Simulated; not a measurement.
**AlCo2Pd2C (element-swapped structure): how the settings move a single-point run**

How sensitive is a single-point run of AlCo2Pd2C (element-swapped structure) to its settings? A reference run comes first, then four runs with altered input.

Method: reference: DFT r2SCAN, plane waves, PAW, scalar-relativistic, no spin polarisation.

**1. The starting structure**

The structure is orthorhombic, space group Immm (No. 71). Conventional cell: a = 3.694 Å, b = 5.472 Å, c = 7.913 Å, α = 90.00°, β = 90.00°, γ = 90.00°. Pd (site symmetry mm2) is surrounded by 2 C at 2.38 Å and 2 Co at 2.70 Å. Co (site symmetry m2m) has 1 C at 1.60 Å as nearest neighbours. Around Al (site symmetry mmm) lie 4 Co at 2.17 Å. Around C (site symmetry mmm) lie 2 Co at 1.60 Å.

As a file:

```
CELL_PARAMETERS angstrom
-1.84725 2.73584 3.95666
3.69450 0.00000 0.00000
1.84725 2.73584 -3.95666
ATOMIC_POSITIONS crystal
Pd 0.19019 0.69019 0.80981
Pd 0.80981 0.30981 0.19019
Co 0.29263 0.00000 0.29263
Co 0.70737 0.00000 0.70737
Al 0.50000 0.50000 0.50000
C 0.00000 0.00000 0.00000
```

**2. Reference**

Contents of input.yaml:

```yaml
crystal:
  lattice:
    - [-1.847248, 2.735842, 3.956663]
    - [3.694496, 0.0, 0.0]
    - [1.847248, 2.735842, -3.956663]
  atoms:
    - { symbol: Pd, position: [0.19019, 0.69019, 0.80981] }
    - { symbol: Pd, position: [0.80981, 0.30981, 0.19019] }
    - { symbol: Co, position: [0.29263, 0.0, 0.29263] }
    - { symbol: Co, position: [0.70737, 0.0, 0.70737] }
    - { symbol: Al, position: [0.5, 0.5, 0.5] }
    - { symbol: C, position: [0.0, 0.0, 0.0] }
  symmetry: { tolerance: 0.0003 }
kpoints:
  mp_grid: { grid: [5, 5, 5], shift: [0, 0, 0] }
magnetization:
  spin_polarized: false
scf:
  occupations: { method: fermi_dirac }
hamiltonian:
  pseudopotentials: { kind: paw }
  xc: r2scan
basis:
  ecutwfc: 500
output:
  forces: true
  stress: true
  eigenvalues: true
  write_density: true
  write_potential: true
  elf: true
  volumetric_format: npy
```

Command:

```sh
$ dft run input.yaml --threads 1 --pin off --max-ram 2560MiB --backend cpu --events-out ev --progress --plain --runs-dir out
```

What it wrote, cut to the lines that bear on the results:

```text
Warning: RAYON_NUM_THREADS=1 ignored (pool sized by the plan → 1); use --threads N
[...]
Pseudopotentials: kind: paw
Pseudopotential: Pd, paw, valence charge 18, recommended cutoff 500 eV (meta_gga), Pd.paw
Pseudopotential: Co, paw, valence charge 17, recommended cutoff 500 eV (meta_gga), Co.paw
Pseudopotential: Al, paw, valence charge 3, recommended cutoff 500 eV (meta_gga), Al.paw
Pseudopotential: C, paw, valence charge 4, recommended cutoff 500 eV (meta_gga), C.paw
Functional definition: r2SCAN
[...]
Crystal: 6 atoms, lattice volume = 79.984 Å³
Basis set: ecut = 500 eV, 2045 PW (Γ), exchange–correlation on 160×108×160 points (64 copies of the dense FFT grid, shifted against one another)
Bands: 47, of which v1, the nominal top of the filled ones, is band 39 counted from 1 (38 counted from 0)
Symmetry: 8 space group operations
Space group: Immm (ITA 71), of the structure as read, at distance tolerance 1.3e-3 Å
k-points: 27 of 125
[...]
SCF iter   1: F=—  HF=-25022.907761 eV  |F-HF|=—  |Δ(HF+E_count)|=         —  Δρ=4.56e-2  dr2=1.37e0  dr2_τ=2.45e-1  ethr=1.77e-3  ⟨swp⟩=5.8  Hψ=4800  notcnv=0  defer=3
[...]
SCF iter  11: F=-25022.972334 eV  HF=-25022.972334 eV  |F-HF|=3.74e-8  |Δ(HF+E_count)|=   4.87e-8  Δρ=8.46e-6  dr2=6.46e-8  dr2_τ=3.50e-9  ethr=1.30e-10  ⟨swp⟩=12.9  Hψ=8355  notcnv=0
[...]
SCF converged after 11 iterations
Free energy (F): -25022.972334 eV
[...]
E sigma→0 (E₀):  -25022.904680 eV
Entropy (-TS):   -0.135309 eV (-22.552 meV/atom)
Fermi energy:    14.131252 eV
[...]
--- Forces (eV/Å), atoms counted from 1 ---
  atom   1  Pd     0.00000000     0.00000000    -0.28608976
  atom   2  Pd     0.00000000     0.00000000     0.28608976
  atom   3  Co     0.00000000    -0.37753150     0.00000000
  atom   4  Co     0.00000000     0.37753150     0.00000000
  atom   5  Al     0.00000000     0.00000000     0.00000000
  atom   6  C      0.00000000     0.00000000    -0.00000000
[...]
--- Stress (GPa, compression-positive) ---
       13.099795       0.000000       0.000000
        0.000000      28.994902       0.000000
        0.000000       0.000000     -17.374686
  P = ⅓ Tr σ = 8.2400 GPa (82.400 kbar)
--- Band table (eV; the first three rows and the last of 27) ---
[...]
```

It took 9.4 s on 1 thread of Intel Xeon 6975P-C (Granite Rapids), shared host; peak memory 0.65 GiB.

**3. Changed: dr2_threshold 1.0e-11**

input.yaml, as its differences from that of step 2:

```diff
@@ -19,2 +19,3 @@
   occupations: { method: fermi_dirac }
+  convergence: { dr2_threshold: 1.0e-11 }
 hamiltonian:
@@ -28,5 +29 @@
   eigenvalues: true
-  write_density: true
-  write_potential: true
-  elf: true
-  volumetric_format: npy
```

Command:

```sh
$ dft run input.yaml --threads 1 --pin off --max-ram 2560MiB --backend cpu --events-out ev --progress --plain --runs-dir out
```

What it wrote, cut to the lines that bear on the results:

```text
Warning: RAYON_NUM_THREADS=1 ignored (pool sized by the plan → 1); use --threads N
[...]
[... 6 set-up lines as earlier in the session ...]
[...]
Crystal: 6 atoms, lattice volume = 79.984 Å³
Basis set: ecut = 500 eV, 2045 PW (Γ), exchange–correlation on 160×108×160 points (64 copies of the dense FFT grid, shifted against one another)
Bands: 47, of which v1, the nominal top of the filled ones, is band 39 counted from 1 (38 counted from 0)
[... 1 set-up line as earlier in the session ...]
[...]
SCF iter  16: F=-25022.972334 eV  HF=-25022.972334 eV  |F-HF|=3.64e-12  |Δ(HF+E_count)|=  1.46e-11  Δρ=2.35e-8  dr2=5.90e-13  dr2_τ=4.97e-14  ethr=1.00e-12  ⟨swp⟩=4.3  Hψ=5388  notcnv=0
[...]
SCF converged after 16 iterations
Free energy (F): -25022.972334 eV
[...]
E sigma→0 (E₀):  -25022.904680 eV
Entropy (-TS):   -0.135308 eV (-22.551 meV/atom)
Fermi energy:    14.131253 eV
[...]
--- Forces (eV/Å), atoms counted from 1 ---
  atom   1  Pd     0.00000000     0.00000000    -0.28618488
  atom   2  Pd     0.00000000     0.00000000     0.28618488
  atom   3  Co     0.00000000    -0.37748990     0.00000000
  atom   4  Co     0.00000000     0.37748990     0.00000000
  atom   5  Al     0.00000000     0.00000000     0.00000000
  atom   6  C      0.00000000     0.00000000     0.00000000
[...]
--- Stress (GPa, compression-positive) ---
       13.099745       0.000000       0.000000
        0.000000      28.995004       0.000000
        0.000000       0.000000     -17.375044
  P = ⅓ Tr σ = 8.2399 GPa (82.399 kbar)
--- Band table (eV; the first three rows and the last of 27) ---
[...]
```

It took 10 s on 1 thread of Intel Xeon 6975P-C (Granite Rapids), shared host; peak memory 0.65 GiB.

Same state: the changed convergence setting leaves the energy within 0.5 meV/atom.

**4. Changed: symmetry.detect false, preconditioner ldos, tolerance left out**

input.yaml, as its differences from that of step 2:

```diff
@@ -12,3 +12,3 @@
     - { symbol: C, position: [0.0, 0.0, 0.0] }
-  symmetry: { tolerance: 0.0003 }
+  symmetry: { detect: false }
 kpoints:
@@ -19,2 +19,3 @@
   occupations: { method: fermi_dirac }
+  mixing: { preconditioner: ldos }
 hamiltonian:
```

Command:

```sh
$ dft run input.yaml --threads 1 --pin off --max-ram 2560MiB --backend cpu --events-out ev --progress --plain --runs-dir out
```

What it wrote, cut to the lines that bear on the results:

```text
Warning: RAYON_NUM_THREADS=1 ignored (pool sized by the plan → 1); use --threads N
[...]
[... 6 set-up lines as earlier in the session ...]
[...]
Crystal: 6 atoms, lattice volume = 79.984 Å³
Basis set: ecut = 500 eV, 2045 PW (Γ), exchange–correlation on 160×108×160 points (64 copies of the dense FFT grid, shifted against one another)
Bands: 47, of which v1, the nominal top of the filled ones, is band 39 counted from 1 (38 counted from 0)
Symmetry: 1 space group operations
k-points: 63 of 125 (time reversal used)
[...]
SCF iter   8: F=-25022.972334 eV  HF=-25022.972334 eV  |F-HF|=2.84e-8  |Δ(HF+E_count)|=   9.84e-7  Δρ=6.27e-6  dr2=1.51e-8  dr2_τ=1.48e-9  ethr=1.30e-10  ⟨swp⟩=13.7  Hψ=21357  notcnv=0
[...]
SCF converged after 8 iterations
Free energy (F): -25022.972334 eV
[...]
E sigma→0 (E₀):  -25022.904681 eV
Entropy (-TS):   -0.135307 eV (-22.551 meV/atom)
Fermi energy:    14.131270 eV
[...]
--- Forces (eV/Å), atoms counted from 1 ---
  atom   1  Pd     0.00000246     0.00000083    -0.28622337
  atom   2  Pd    -0.00000230     0.00000056     0.28622339
  atom   3  Co     0.00000003    -0.37746521    -0.00000001
  atom   4  Co    -0.00000004     0.37746835     0.00000000
  atom   5  Al     0.00000003    -0.00000328    -0.00000000
  atom   6  C     -0.00000000    -0.00000074    -0.00000002
[...]
--- Stress (GPa, compression-positive) ---
       13.099777       0.000000      -0.000001
        0.000000      28.995090       0.000000
       -0.000001       0.000000     -17.374986
  P = ⅓ Tr σ = 8.2400 GPa (82.400 kbar)
--- Band table (eV; the first three rows and the last of 63) ---
[...]
```

Wall time 30 s (1 thread of Intel Xeon 6975P-C (Granite Rapids), shared host); peak memory 0.66 GiB.

With the changed use of symmetry and mixing the energy agrees within 0.5 meV/atom. Cost: 8 SCF cycles against 11, 30 s against 9.4 s.

**5. Variant: hubbard.sites [{species: Pd, l: d, u_eff: 3.0}], hubbard.double_counting fll**

input.yaml, as its differences from that of step 2:

```diff
@@ -22,2 +22,3 @@
   xc: r2scan
+  hubbard: { sites: [{ species: Pd, l: d, u_eff: 3.0 }], double_counting: fll }
 basis:
```

Command:

```sh
$ dft run input.yaml --threads 1 --pin off --max-ram 2560MiB --backend cpu --events-out ev --progress --plain --runs-dir out
```

What it wrote, cut to the lines that bear on the results:

```text
Warning: RAYON_NUM_THREADS=1 ignored (pool sized by the plan → 1); use --threads N
Pd: projections on atomic orbitals take those of the free atom [Ar 3d10] 4s2 4p6 4d10, of charge +0.00 (hamiltonian.pseudopotentials.projection_atoms); the dataset's partial waves leave at most 1.0e-5 of an orbital's norm unspanned inside its sphere
Co: projections on atomic orbitals take those of the free atom [Ne] 3s2 3p6 3d7 4s2, of charge +0.00 (hamiltonian.pseudopotentials.projection_atoms); the dataset's partial waves leave at most 1.4e-6 of an orbital's norm unspanned inside its sphere
Al: projections on atomic orbitals take those of the free atom [Ne] 3s2 3p1, of charge +0.00 (hamiltonian.pseudopotentials.projection_atoms); the dataset's partial waves leave at most 3.3e-8 of an orbital's norm unspanned inside its sphere
[...]
SCF iter  13: F=-25021.075939 eV  HF=-25021.075939 eV  |F-HF|=8.23e-9  |Δ(HF+E_count)|=   4.68e-8  Δρ=7.79e-6  dr2=4.33e-8  dr2_τ=3.33e-9  ethr=1.30e-10  ⟨swp⟩=13.6  Hψ=9491  notcnv=0
[...]
SCF converged after 13 iterations
Free energy (F): -25021.075939 eV
[...]
E sigma→0 (E₀):  -25021.016885 eV
Entropy (-TS):   -0.118110 eV (-19.685 meV/atom)
Fermi energy:    13.883685 eV
[...]
--- Forces (eV/Å), atoms counted from 1 ---
  atom   1  Pd     0.00000000     0.00000000    -0.11862116
  atom   2  Pd     0.00000000     0.00000000     0.11862116
  atom   3  Co     0.00000000    -0.54683040     0.00000000
  atom   4  Co     0.00000000     0.54683040     0.00000000
  atom   5  Al     0.00000000     0.00000000    -0.00000000
  atom   6  C      0.00000000     0.00000000     0.00000000
[...]
--- Stress (GPa, compression-positive) ---
       15.402718       0.000000       0.000000
        0.000000      28.276333       0.000000
        0.000000       0.000000     -15.217393
  P = ⅓ Tr σ = 9.4872 GPa (94.872 kbar)
--- Band table (eV; the first three rows and the last of 27) ---
[...]
Occupation matrices written to <dir>
```

Run time: 14 s. Hardware: 1 thread of Intel Xeon 6975P-C (Granite Rapids), shared host; peak memory 0.73 GiB.

Changing the Hubbard U moves the energy by +316.1 meV/atom, and the pressure goes from 8.2 to 9.5 GPa and the largest force goes from 0.38 to 0.55 eV/Å. The U term adds an energy of its own, so the shift says nothing about which run is better. Cost: 13 SCF cycles against 11, 14 s against 9.4 s.

**6. Changed: occupations.method tetrahedron, n_extra_bands 32**

input.yaml, as its differences from that of step 2:

```diff
@@ -18,3 +18,4 @@
 scf:
-  occupations: { method: fermi_dirac }
+  occupations: { method: tetrahedron }
+  n_extra_bands: 32
 hamiltonian:
@@ -28,5 +29 @@
   eigenvalues: true
-  write_density: true
-  write_potential: true
-  elf: true
-  volumetric_format: npy
```

Command:

```sh
$ dft run input.yaml --threads 1 --pin off --max-ram 2560MiB --backend cpu --events-out ev --progress --plain --runs-dir out
```

What it wrote, cut to the lines that bear on the results:

```text
Warning: output.forces, output.stress, relax.cell or npt_langevin: where a Kohn–Sham band that disperses or a degenerate level is filled in part under the method tetrahedron, the forces or the stress that this run publishes need not agree with its energy (scf.occupations.method in the [...]
Warning: RAYON_NUM_THREADS=1 ignored (pool sized by the plan → 1); use --threads N
scf.n_extra_bands = 32 over 39 filled bands (N_el = 77.0): the run solves 71 bands
[...]
[... 6 set-up lines as earlier in the session ...]
[...]
Crystal: 6 atoms, lattice volume = 79.984 Å³
[...]
SCF converged after 11 iterations
Stability not checked: this state was not tested for a lower state beside it, because cold or Methfessel-Paxton smearing, or corrected tetrahedra, fill the levels in a way that the test cannot read (fill_not_monotonic; see scf.lower_state_search)
Free energy (F): -25022.927860 eV
[...]
E sigma→0 (E₀):  -25022.927860 eV
Entropy (-TS):   -0.002554 eV (-0.426 meV/atom)
Fermi energy:    14.179272 eV
[...]
--- Forces (eV/Å), atoms counted from 1 ---
  atom   1  Pd     0.00000000     0.00000000    -0.31416619
  atom   2  Pd     0.00000000     0.00000000     0.31416619
  atom   3  Co     0.00000000    -0.39115112     0.00000000
  atom   4  Co     0.00000000     0.39115112     0.00000000
  atom   5  Al     0.00000000     0.00000000    -0.00000000
  atom   6  C      0.00000000     0.00000000     0.00000000
[...]
--- Stress (GPa, compression-positive) ---
       13.001091       0.000000       0.000000
        0.000000      28.832112       0.000000
        0.000000       0.000000     -17.435288
  P = ⅓ Tr σ = 8.1326 GPa (81.326 kbar)
--- Band table (eV; the first three rows and the last of 27) ---
[...]
```

It took 10 s on 1 thread of Intel Xeon 6975P-C (Granite Rapids), shared host; peak memory 0.67 GiB.

Changing the smearing and band count moves the energy by -3.9 meV/atom (σ→0 values).

**7. Side by side**

| run | ending | energy change | pressure (GPa) | gap (eV) | force (eV/Å) | cycles | time |
| --- | --- | --- | --- | --- | --- | --- | --- |
| reference | converged | 0 | 8.2 | 0.00 | 0.38 | 11 | 9.4 s |
| 1: dr2_threshold 1.0e-11 | converged | 0.0 meV/atom | 8.2 | 0.00 | 0.38 | 16 | 10 s |
| 2: symmetry.detect false, preconditioner ldos, tolerance left out | converged | 0.0 meV/atom | 8.2 | 0.00 | 0.38 | 8 | 30 s |
| 3: hubbard.sites [{species: Pd, l: d, u_eff: 3.0}], hubbard.double_counting fll | converged | +316.1 meV/atom (U changed: no physical gain or loss) | 9.5 | 0.00 | 0.55 | 13 | 14 s |
| 4: occupations.method tetrahedron, n_extra_bands 32 | converged | -3.9 meV/atom (σ→0) | 8.1 | 0.00 | 0.39 | 11 | 10 s |

Times don't compare one to one where runs were asked for different outputs or read a saved state (see the inputs); cycles may leave out searches for a lower state.

Residual by cycle in the longest SCF loop of each run; runs are numbered as in the table. The quantity is the density residual dr2, in eV.

| cycle | reference | run 1 | run 2 | run 3 | run 4 |
| --- | --- | --- | --- | --- | --- |
| 1 | 1.37 | 1.37 | 1.37 | 285 | 1.45 |
| 2 | 3.53 | 3.53 | 1.07 | 204 | 3.51 |
| 4 | 0.00689 | 0.00689 | 0.00456 | 2.54 | 0.00688 |
| 5 | 0.0061 | 0.0061 | 2.2e-4 | 2.24 | 0.00641 |
| 6 | 9.3e-5 | 9.3e-5 | 1.5e-5 | 0.138 | 1.1e-4 |
| 8 | 9.3e-5 | 9.3e-5 | 1.5e-8 | 0.0196 | 1.0e-4 |
| 9 | 6.8e-6 | 6.8e-6 | - | 0.00136 | 7.1e-6 |
| 11 | 6.5e-8 | 6.4e-8 | - | 3.9e-5 | 2.8e-8 |
| 12 | - | 3.2e-9 | - | 1.7e-6 | - |
| 13 | - | 8.7e-10 | - | 4.3e-8 | - |
| 15 | - | 1.1e-10 | - | - | - |
| 16 | - | 5.9e-13 | - | - | - |

A changed U is a change of model: its shifts are not errors of convergence. The reference leaves spin out although Co can carry a moment, so its state need not be the lowest.

Caveats on the reference run: its mesh is coarse for a cell with so small a gap or none; the structure is made up and not relaxed.
